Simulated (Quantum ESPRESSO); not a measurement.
# Na2Sb (P4/mmm) in Quantum ESPRESSO: reference runs

Reference runs on Na2Sb: the cell as given.

All numbers are computed with Quantum ESPRESSO 7.5; they aren't measurements. Logs are shortened: lines on timing, memory, paths and dates and some standing lists are left out, and cuts for length are marked.

## Step 1: The structure

The structure is tetragonal, space group P4/mmm (No. 123). Conventional cell: a = 3.286 Å, b = 3.286 Å, c = 4.642 Å, α = 90.00°, β = 90.00°, γ = 90.00°. Around Na (site symmetry mmm) lie 4 Na at 2.32 Å. Around Sb (site symmetry 4/mmm) lie 8 Na at 2.84 Å.

The cell was built by a generator and needn't be a form met in nature.

## Step 2: Single point, PBE

pw.in

```
&CONTROL
  calculation = 'scf'
  prefix = 'pwscf'
  outdir = './tmp'
  pseudo_dir = './pseudo'
  tprnfor = .true.
  tstress = .true.
  disk_io = 'nowf'
/
&SYSTEM
  ibrav = 0
  nat = 3
  ntyp = 2
  ecutwfc = 55
  ecutrho = 440
  nbnd = 24
  occupations = 'smearing'
  smearing = 'fd'
  degauss = 0.00367493
/
&ELECTRONS
  conv_thr = 6d-10
  electron_maxstep = 120
  mixing_beta = 0.5
/
ATOMIC_SPECIES
Na    22.9898 na_pbe_v1.5.uspp.F.UPF
Sb   121.7600 sb_pbe_v1.4.uspp.F.UPF
CELL_PARAMETERS angstrom
   3.2864363100    0.0000000000    0.0000000000
   0.0000000000    3.2864363100    0.0000000000
   0.0000000000    0.0000000000    4.6420225200
ATOMIC_POSITIONS crystal
Na     0.5000000000    0.0000000000    0.5000000000
Na     0.0000000000    0.5000000000    0.5000000000
Sb     0.0000000000    0.0000000000    0.0000000000
K_POINTS automatic
8 8 6 0 0 0
```

Potentials or basis: SSSP 1.3 efficiency PBE.

On the command line:

```
> OMP_NUM_THREADS=1 pw.x -in pw.in > pw.out
```

pw.out:

```text
This program is part of the open-source Quantum ESPRESSO suite
     for quantum simulation of materials; please cite
         "P. Giannozzi et al., J. Phys.:Condens. Matter 21 395502 (2009);
         "P. Giannozzi et al., J. Phys.:Condens. Matter 29 465901 (2017);
         "P. Giannozzi et al., J. Chem. Phys. 152 154105 (2020);
     in publications or presentations arising from this work. More details at

     Message from routine setup:
     using ibrav=0 with symmetry is DISCOURAGED, use correct ibrav instead

     G-vector sticks info
     --------------------
     sticks:   dense  smooth     PW     G-vecs:    dense   smooth      PW
     Sum        1353     673    213                52827    18697    3179

     Using Slab Decomposition

     bravais-lattice index     =            0
     lattice parameter (alat)  =       6.2105  a.u.
     unit-cell volume          =     338.3407 (a.u.)^3
     number of atoms/cell      =            3
     number of atomic types    =            2
     number of electrons       =        33.00
     number of Kohn-Sham states=           24
     kinetic-energy cutoff     =      55.0000  Ry
     charge density cutoff     =     440.0000  Ry
     scf convergence threshold =      6.0E-10
     mixing beta               =       0.5000
     number of iterations used =            8  plain     mixing
     Exchange-correlation=  SLA  PW   PBX  PBC
                           (   1   4   3   4   0   0   0)

     celldm(1)=   6.210465  celldm(2)=   0.000000  celldm(3)=   0.000000
     celldm(4)=   0.000000  celldm(5)=   0.000000  celldm(6)=   0.000000

     crystal axes: (cart. coord. in units of alat)
               a(1) = (   1.000000   0.000000   0.000000 )
               a(2) = (   0.000000   1.000000   0.000000 )
               a(3) = (   0.000000   0.000000   1.412479 )

     reciprocal axes: (cart. coord. in units 2 pi/alat)
               b(1) = (  1.000000  0.000000  0.000000 )
               b(2) = (  0.000000  1.000000  0.000000 )
               b(3) = (  0.000000  0.000000  0.707975 )

     PseudoPot. # 1 for Na read from file:
     na_pbe_v1.5.uspp.F.UPF
     Pseudo is Ultrasoft, Zval =  9.0
     Generated by new atomic code, or converted to UPF format
     Using radial grid of  819 points,  5 beta functions with:
                l(1) =   0
                l(2) =   0
                l(3) =   1
                l(4) =   1
                l(5) =   2
     Q(r) pseudized with  8 coefficients,  rinner =    1.250   1.250   1.250
                                                       1.250   1.250

     PseudoPot. # 2 for Sb read from file:
     sb_pbe_v1.4.uspp.F.UPF
     Pseudo is Ultrasoft + core correction, Zval = 15.0
     Generated by new atomic code, or converted to UPF format
     Using radial grid of  891 points,  6 beta functions with:
                l(1) =   0
                l(2) =   0
                l(3) =   1
                l(4) =   1
                l(5) =   2
                l(6) =   2
     Q(r) pseudized with  8 coefficients,  rinner =    1.350   1.350   1.350
                                                       1.350   1.350

     atomic species   valence    mass     pseudopotential
     Na                9.00    22.98980     Na( 1.00)
     Sb               15.00   121.76000     Sb( 1.00)

     16 Sym. Ops., with inversion, found

   Cartesian axes

     site n.     atom                  positions (alat units)
         1        Na     tau(   1) = (   0.5000000   0.0000000   0.7062395  )
         2        Na     tau(   2) = (   0.0000000   0.5000000   0.7062395  )
         3        Sb     tau(   3) = (   0.0000000   0.0000000   0.0000000  )

     number of k points=    60  Fermi-Dirac smearing, width (Ry)=  0.0037
                       cart. coord. in units 2pi/alat
        k(    1) = (   0.0000000   0.0000000   0.0000000), wk =   0.0052083
        k(    2) = (   0.0000000   0.0000000   0.1179958), wk =   0.0104167
        k(    3) = (   0.0000000   0.0000000   0.2359917), wk =   0.0104167
        k(    4) = (   0.0000000   0.0000000  -0.3539875), wk =   0.0052083
        k(    5) = (   0.0000000   0.1250000   0.0000000), wk =   0.0208333
        k(    6) = (   0.0000000   0.1250000   0.1179958), wk =   0.0416667
[... 52 lines left out ...]
        k(   59) = (  -0.5000000  -0.5000000   0.2359917), wk =   0.0104167
        k(   60) = (  -0.5000000  -0.5000000  -0.3539875), wk =   0.0052083

     Dense  grid:    52827 G-vectors     FFT dimensions: (  45,  45,  60)

     Smooth grid:    18697 G-vectors     FFT dimensions: (  30,  30,  45)

     Initial potential from superposition of free atoms

     starting charge      31.9874, renormalised to      33.0000
     Starting wfcs are   19 randomized atomic wfcs +    5 random wfcs

     Self-consistent Calculation

     iteration #  1     ecut=    55.00 Ry     beta= 0.50
     Davidson diagonalization with overlap
     ethr =  1.00E-02,  avg # of iterations =  7.0

     total energy              =    -375.27070868 Ry
     estimated scf accuracy    <       0.73675755 Ry

     iteration #  2     ecut=    55.00 Ry     beta= 0.50
     Davidson diagonalization with overlap
     ethr =  2.23E-03,  avg # of iterations =  2.1

     total energy              =    -375.41221811 Ry
     estimated scf accuracy    <       0.03406290 Ry

     iteration #  3     ecut=    55.00 Ry     beta= 0.50
     Davidson diagonalization with overlap
     ethr =  1.03E-04,  avg # of iterations =  4.3
[... 29 lines left out ...]
     total energy              =    -375.41594204 Ry
     estimated scf accuracy    <       0.00000011 Ry

     iteration #  8     ecut=    55.00 Ry     beta= 0.50
     Davidson diagonalization with overlap
     ethr =  3.38E-10,  avg # of iterations =  3.0

     total energy              =    -375.41594212 Ry
     estimated scf accuracy    <       0.00000003 Ry

     iteration #  9     ecut=    55.00 Ry     beta= 0.50
     Davidson diagonalization with overlap
     ethr =  7.82E-11,  avg # of iterations =  2.0

     End of self-consistent calculation

          k = 0.0000 0.0000 0.0000 (  2373 PWs)   bands (ev):

   -43.0547 -42.7171 -17.4895 -17.3845 -17.3767 -17.3647 -17.3647 -15.3389
   -15.3389 -14.8789 -14.5385 -14.4615 -14.4615  -0.2868   7.9423  10.7701
    13.6018  13.6018  15.0439  17.5797  21.3254  21.3254  21.4093  22.6458

          k = 0.0000 0.0000 0.1180 (  2365 PWs)   bands (ev):

   -43.0546 -42.7171 -17.4904 -17.3845 -17.3776 -17.3664 -17.3664 -15.3368
   -15.3368 -14.8803 -14.5373 -14.4611 -14.4611  -0.1702   6.9878  12.0728
    13.6086  13.6086  15.2200  17.6847  20.0005  20.7325  20.7325  23.3879

          k = 0.0000 0.0000 0.2360 (  2345 PWs)   bands (ev):

   -43.0546 -42.7171 -17.4924 -17.3845 -17.3795 -17.3698 -17.3698 -15.3327
   -15.3327 -14.8830 -14.5350 -14.4604 -14.4604   0.0933   5.7846  13.6225
    13.6225  14.1626  15.8999  17.9219  18.6038  20.0427  20.0427  21.3261
[... 85 lines left out ...]
          k = 0.0000-0.5000 0.1180 (  2332 PWs)   bands (ev):

   -42.8835 -42.8833 -17.4385 -17.4102 -17.4056 -17.3634 -17.3374 -15.0075
   -14.9598 -14.9304 -14.8789 -14.7010 -14.6838   1.8642   6.0493   8.8412
    12.4425  14.9066  15.2021  16.0480  20.4829  20.7579  21.6869  22.8439

          k = 0.0000-0.5000 0.2360 (  2328 PWs)   bands (ev):

   -42.8835 -42.8833 -17.4376 -17.4100 -17.3993 -17.3661 -17.3368 -15.0065
   -14.9634 -14.9306 -14.8752 -14.7002 -14.6955   2.0205   6.3032   7.9618
    11.2334  15.2609  17.1161  18.1332  20.8642  21.1447  21.9017  21.9751

          k = 0.0000-0.5000-0.3540 (  2340 PWs)   bands (ev):

   -42.8834 -42.8833 -17.4372 -17.4099 -17.3961 -17.3674 -17.3364 -15.0060
   -14.9652 -14.9307 -14.8733 -14.7015 -14.6998   2.1064   6.4521   7.5950
    10.7630  15.2918  19.3570  19.9607  19.9936  20.5895  21.5547  21.5683

          k = 0.1250 0.1250 0.0000 (  2339 PWs)   bands (ev):

   -43.0292 -42.7410 -17.4689 -17.3922 -17.3711 -17.3711 -17.3705 -15.3723
   -15.2009 -14.8481 -14.6305 -14.5579 -14.4469   0.1139   8.2561  11.0108
    11.8711  11.8884  16.7896  18.3821  19.9467  19.9620  21.8351  22.6963

          k = 0.1250 0.1250 0.1180 (  2341 PWs)   bands (ev):

   -43.0292 -42.7410 -17.4698 -17.3922 -17.3746 -17.3714 -17.3689 -15.3708
   -15.1993 -14.8501 -14.6304 -14.5577 -14.4466   0.2228   7.3575  11.5778
    11.9367  12.6408  16.1300  18.9623  19.3324  20.0278  22.4386  23.1820

          k = 0.1250 0.1250 0.2360 (  2336 PWs)   bands (ev):
[... 65 lines left out ...]
          k = 0.1250-0.5000 0.1180 (  2320 PWs)   bands (ev):

   -42.8827 -42.8825 -17.4248 -17.4148 -17.4050 -17.3693 -17.3377 -15.2033
   -15.1568 -14.7403 -14.6973 -14.6873 -14.6824   2.0579   6.2409   8.9967
    12.6045  13.4888  15.2143  15.8583  18.8935  20.7066  21.8826  22.4952

          k = 0.1250-0.5000 0.2360 (  2328 PWs)   bands (ev):

   -42.8827 -42.8826 -17.4238 -17.4145 -17.3987 -17.3705 -17.3360 -15.2030
   -15.1594 -14.7400 -14.6983 -14.6941 -14.6861   2.2057   6.4923   8.1433
    11.4285  13.6326  17.2459  17.4227  19.7416  19.8567  20.7874  22.7283

          k = 0.1250-0.5000-0.3540 (  2348 PWs)   bands (ev):

   -42.8827 -42.8826 -17.4234 -17.4144 -17.3955 -17.3710 -17.3353 -15.2029
   -15.1607 -14.7399 -14.7000 -14.6986 -14.6856   2.2865   6.6393   7.7874
    10.9677  13.7012  17.9519  19.0730  19.4916  20.1077  20.8131  22.0519

          k = 0.2500 0.2500 0.0000 (  2346 PWs)   bands (ev):

   -42.9672 -42.7983 -17.4186 -17.4118 -17.3859 -17.3846 -17.3588 -15.4522
   -15.0261 -14.8619 -14.7739 -14.6045 -14.4112   1.2575   9.1091   9.6184
     9.7481  12.5516  16.3854  16.4436  18.4865  19.2958  20.8697  23.8322

          k = 0.2500 0.2500 0.1180 (  2331 PWs)   bands (ev):

   -42.9672 -42.7983 -17.4193 -17.4117 -17.3856 -17.3837 -17.3566 -15.4523
   -15.0270 -14.8610 -14.7775 -14.6066 -14.4110   1.3449   8.3633   9.7447
     9.8250  13.4002  15.3219  17.5593  17.6838  20.0568  21.9356  22.5409

          k = 0.2500 0.2500 0.2360 (  2329 PWs)   bands (ev):
[... 41 lines left out ...]
          k = 0.2500-0.5000 0.1180 (  2334 PWs)   bands (ev):

   -42.8809 -42.8808 -17.4259 -17.4036 -17.3916 -17.3829 -17.3388 -15.4021
   -15.3572 -14.6879 -14.6794 -14.5552 -14.5004   2.6166   6.7825   9.4191
    10.9981  12.9551  14.8787  15.7008  18.2684  18.5239  19.5866  22.8753

          k = 0.2500-0.5000 0.2360 (  2332 PWs)   bands (ev):

   -42.8809 -42.8808 -17.4255 -17.3972 -17.3905 -17.3809 -17.3344 -15.4022
   -15.3627 -14.6932 -14.6909 -14.5551 -14.4997   2.7389   7.0258   8.6437
    11.1452  11.9855  15.2341  17.4804  17.9579  18.1943  20.5021  24.1940

          k = 0.2500-0.5000-0.3540 (  2328 PWs)   bands (ev):

   -42.8809 -42.8808 -17.4252 -17.3940 -17.3901 -17.3797 -17.3323 -15.4023
   -15.3654 -14.6966 -14.6958 -14.5550 -14.4994   2.8049   7.1666   8.3204
    11.2256  11.5699  15.5054  17.0823  17.6082  20.3915  21.3779  22.6416

          k = 0.3750 0.3750 0.0000 (  2322 PWs)   bands (ev):

   -42.9045 -42.8550 -17.4327 -17.3996 -17.3990 -17.3673 -17.3484 -15.5335
   -15.4032 -14.7000 -14.6505 -14.5163 -14.3719   2.8733   8.3423   8.3844
    10.1243  12.9750  15.0525  15.7152  17.5908  17.9253  19.6368  19.8448

          k = 0.3750 0.3750 0.1180 (  2325 PWs)   bands (ev):

   -42.9045 -42.8550 -17.4325 -17.3972 -17.3964 -17.3673 -17.3445 -15.5347
   -15.4058 -14.7050 -14.6551 -14.5161 -14.3719   2.9260   8.4351   8.4656
     9.6371  13.0271  14.9339  16.0179  16.6029  18.7208  19.2649  20.9679

          k = 0.3750 0.3750 0.2360 (  2324 PWs)   bands (ev):
[... 17 lines left out ...]
          k = 0.3750-0.5000 0.1180 (  2322 PWs)   bands (ev):

   -42.8791 -42.8790 -17.4369 -17.4022 -17.3962 -17.3586 -17.3401 -15.5376
   -15.4933 -14.6787 -14.6763 -14.4335 -14.3774   3.4139   7.5222   8.8989
     9.9444  12.4881  14.6805  16.3323  16.9495  17.5555  18.9737  21.2836

          k = 0.3750-0.5000 0.2360 (  2332 PWs)   bands (ev):

   -42.8791 -42.8790 -17.4363 -17.3957 -17.3910 -17.3578 -17.3324 -15.5381
   -15.5018 -14.6882 -14.6875 -14.4334 -14.3774   3.4932   7.7506   9.0729
     9.2957  12.5935  13.7631  15.7598  16.3142  18.6105  21.3199  23.5391

          k = 0.3750-0.5000-0.3540 (  2328 PWs)   bands (ev):

   -42.8791 -42.8791 -17.4360 -17.3925 -17.3883 -17.3576 -17.3284 -15.5384
   -15.5061 -14.6932 -14.6929 -14.4334 -14.3774   3.5352   7.8796   9.0116
     9.1821  12.5205  13.6042  15.3363  15.7779  21.1371  21.8845  23.5554

          k =-0.5000-0.5000 0.0000 (  2324 PWs)   bands (ev):

   -42.8783 -42.8783 -17.4419 -17.4049 -17.4049 -17.3457 -17.3448 -15.5852
   -15.5365 -14.6694 -14.6694 -14.3912 -14.3345   3.8891   7.8576   7.8576
    10.5769  11.7198  15.9169  16.5886  17.2940  17.2940  18.5019  19.1642

          k =-0.5000-0.5000 0.1180 (  2320 PWs)   bands (ev):

   -42.8783 -42.8783 -17.4415 -17.4017 -17.4017 -17.3456 -17.3400 -15.5856
   -15.5414 -14.6750 -14.6750 -14.3912 -14.3347   3.9097   7.9559   7.9559
    10.2080  11.8640  15.5256  16.2253  16.2253  16.8123  19.9392  20.5866

          k =-0.5000-0.5000 0.2360 (  2332 PWs)   bands (ev):

   -42.8783 -42.8783 -17.4408 -17.3951 -17.3951 -17.3454 -17.3304 -15.5863
   -15.5512 -14.6861 -14.6861 -14.3912 -14.3350   3.9530   8.1704   8.1704
     9.6282  12.2906  14.2051  15.0574  15.0574  18.9725  22.3683  22.8869

          k =-0.5000-0.5000-0.3540 (  2336 PWs)   bands (ev):

   -42.8783 -42.8783 -17.4405 -17.3918 -17.3918 -17.3454 -17.3255 -15.5866
   -15.5561 -14.6917 -14.6917 -14.3912 -14.3351   3.9758   8.2886   8.2886
     9.3855  12.7966  13.3889  14.6048  14.6048  21.5643  22.1736  24.6135

     the Fermi energy is    11.8912 ev

!    total energy              =    -375.41594213 Ry
     estimated scf accuracy    <          2.4E-10 Ry
     smearing contrib. (-TS)   =      -0.00076696 Ry
     internal energy E=F+TS    =    -375.41517516 Ry

     The total energy is F=E-TS. E is the sum of the following terms:
     one-electron contribution =    -197.11736845 Ry
     hartree contribution      =     114.50660344 Ry
     xc contribution           =     -73.23636642 Ry
     ewald contribution        =    -219.56804374 Ry

     convergence has been achieved in   9 iterations

     Forces acting on atoms (cartesian axes, Ry/au):

     atom    1 type  1   force =     0.00000000    0.00000000    0.00000000
     atom    2 type  1   force =     0.00000000    0.00000000    0.00000000
     atom    3 type  2   force =     0.00000000    0.00000000    0.00000000

     Total force =     0.000000     Total SCF correction =     0.000000

     Computing stress (Cartesian axis) and pressure

          total   stress  (Ry/bohr**3)                   (kbar)     P=      358.32
   0.00268685   0.00000000   0.00000000          395.25        0.00        0.00
   0.00000000   0.00268685   0.00000000            0.00      395.25        0.00
   0.00000000   0.00000000   0.00193373            0.00        0.00      284.46

=------------------------------------------------------------------------------=
   JOB DONE.
=------------------------------------------------------------------------------=
```

Wall time 36 s (1 thread of Intel Xeon Platinum 8488C (Sapphire Rapids), shared host); peak memory 0.27 GiB.

What came out:

```
Free energy            : -5107.7941 eV
Pressure               : 35.8 GPa
Band gap on the k mesh : none (metal or under the smearing width)
```

Stress tensor (GPa, compression positive):
```
39.52  0.00  0.00
 0.00 39.52  0.00
 0.00  0.00 28.45
```

Caveat: the pressure on the cell as given is tens of GPa. The run has no spin-orbit coupling, so splittings on Sb are missing.
